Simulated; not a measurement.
# InPH4O (SMILES O[PH][InH2]): HF/def2-SVPD (core potential)

What is the energy change on altering one bond length of InPH4O at HF/def2-SVPD (core potential)? 

The calculation is run with an electronic-structure code.

53 further runs of the same task are left out: 53 set aside as unsound or not needed. Runs told in other sessions of the task aren't counted.

## (1) The structure to begin with

The species is InPH4O (7 atoms), meant as a singlet with charge 0. As SMILES, `O[PH][InH2]`. Geometry: relaxed at PBE0-D4/def2-TZVP. This is one conformer, not always the lowest.

Bond lengths: O1–P2 1.670 Å, P2–In3 2.503 Å, O1–H4 0.960 Å, P2–H5 1.430 Å, In3–H6 1.723 Å, In3–H7 1.728 Å. Angles: O1–P2–In3 100.9°, O1–P2–H5 100.1°, In3–P2–H5 92.3°, P2–O1–H4 109.0°, P2–In3–H6 120.5°, P2–In3–H7 117.4°, H6–In3–H7 122.0°.

## (2) The energy at HF/def2-SVPD (core potential)

in.yaml

```yaml
crystal:
  periodic: [false, false, false]
  atoms:
    - symbol: O
      position_ang: [-1.844500, 0.146900, 0.079200]
    - symbol: P
      position_ang: [-0.622800, -0.370000, -0.935500]
    - symbol: In
      position_ang: [1.396900, 0.365900, 0.345900]
    - symbol: H
      position_ang: [-2.634300, 0.311800, -0.441900]
    - symbol: H
      position_ang: [-0.483700, -1.722100, -0.492200]
    - symbol: H
      position_ang: [1.278200, 1.623200, 1.518000]
    - symbol: H
      position_ang: [2.910100, -0.355700, -0.073500]
basis:
  gaussian: {orbitals: def2-SVPD}
accuracy: high
hamiltonian: {xc: hf}
output: {orbitals: {seedname: orbitals}}
```

On the command line:

```bash
$ dft run in.yaml --threads 1 --pin off --max-ram 3480MiB --events-out events.jsonl --progress --plain --runs-dir runs
```

Log:

```text
Warning: RAYON_NUM_THREADS=1 ignored (pool sized by the plan → 1); use --threads N
Functional definition: HF
  name "HF"
  exchange = exact_x
  correlation = 0
2372 factors; integrals over basis functions are off by at most 3.2e-9 eV
mean field evaluation 1: about -16513.8745 eV, gradient 3.1e1 eV
mean field evaluation 2: about -16513.9372 eV, gradient 3.1e1 eV
mean field evaluation 4: about -16516.0829 eV, gradient 2.8e0 eV
mean field evaluation 8: about -16516.1221 eV, gradient 1.6e-1 eV
mean field -16516.12230969 eV, -606.9562998514 hartree, gradient 9.6e-8 eV, S^2 0.000000; 0 other end points of the search recorded, 0 dependent functions left out
reference -16516.12230969 eV, -606.9562998514 hartree; 24, 24 occupied and 87, 87 virtual orbitals, 2372 factors
Total energy: -16516.12230969 eV, -606.9562998514 hartree
```

Wall time 6 s (1 thread of Arm Neoverse V1, shared host); peak memory 0.36 GiB.

## (3) The distorted shape, same level

in.yaml

```yaml
crystal:
  periodic: [false, false, false]
  atoms:
    - {symbol: O, position_ang: [-1.725990, 0.122157, 0.157391]}
    - {symbol: P, position_ang: [-0.504290, -0.394743, -0.857309]}
    - {symbol: In, position_ang: [1.515410, 0.341157, 0.424091]}
    - {symbol: H, position_ang: [-2.634300, 0.311800, -0.441900]}
    - {symbol: H, position_ang: [-0.365190, -1.746843, -0.414009]}
    - {symbol: H, position_ang: [1.396710, 1.598457, 1.596191]}
    - {symbol: H, position_ang: [3.028610, -0.380443, 0.004691]}
basis:
  gaussian:
    orbitals: def2-SVPD
hamiltonian:
  xc: hf
accuracy: high
output: {orbitals: {seedname: orbitals}}
```

On the command line:

```bash
$ dft run in.yaml --threads 1 --pin off --max-ram 3480MiB --events-out events.jsonl --progress --plain --runs-dir runs
```

Log:

```text
Warning: RAYON_NUM_THREADS=1 ignored (pool sized by the plan → 1); use --threads N
Functional definition: HF
  name "HF"
  exchange = exact_x
  correlation = 0
2379 factors; integrals over basis functions are off by at most 3.2e-9 eV
mean field evaluation 1: about -16513.2999 eV, gradient 3.0e1 eV
mean field evaluation 2: about -16513.3612 eV, gradient 3.0e1 eV
mean field evaluation 4: about -16515.5309 eV, gradient 2.9e0 eV
mean field evaluation 8: about -16515.5744 eV, gradient 1.8e-1 eV
mean field evaluation 16: about -16515.5747 eV, gradient 2.7e-8 eV
mean field -16515.57467980 eV, -606.9361748241 hartree, gradient 2.7e-8 eV, S^2 0.000000; 0 other end points of the search recorded, 0 dependent functions left out
reference -16515.57467980 eV, -606.9361748241 hartree; 24, 24 occupied and 87, 87 virtual orbitals, 2379 factors
Total energy: -16515.57467980 eV, -606.9361748241 hartree
```

Run time: 6 s. Hardware: 1 thread of Arm Neoverse V1, shared host; peak memory 0.36 GiB.

## (4) Summary of results

Level: HF/def2-SVPD (core potential).

| quantity | value |
| --- | --- |
| first shape: total energy | -606.95630 Eh |
| first shape: HOMO energy | -8.89 eV |
| first shape: LUMO energy | 0.71 eV |
| first shape: HOMO–LUMO gap | 9.60 eV |
| distorted shape: total energy | -606.93617 Eh |
| distorted shape: HOMO energy | -8.80 eV |
| distorted shape: LUMO energy | 0.73 eV |
| distorted shape: HOMO–LUMO gap | 9.53 eV |
| energy change with the O1–H4 bond stretched from 0.960 to 1.105 Å | 0.548 eV |

What this shows: With the O1–H4 bond stretched from 0.960 to 1.105 Å the energy rises by 0.55 eV (12.6 kcal/mol). The first shape isn't relaxed at this level, so the change isn't measured from a minimum.
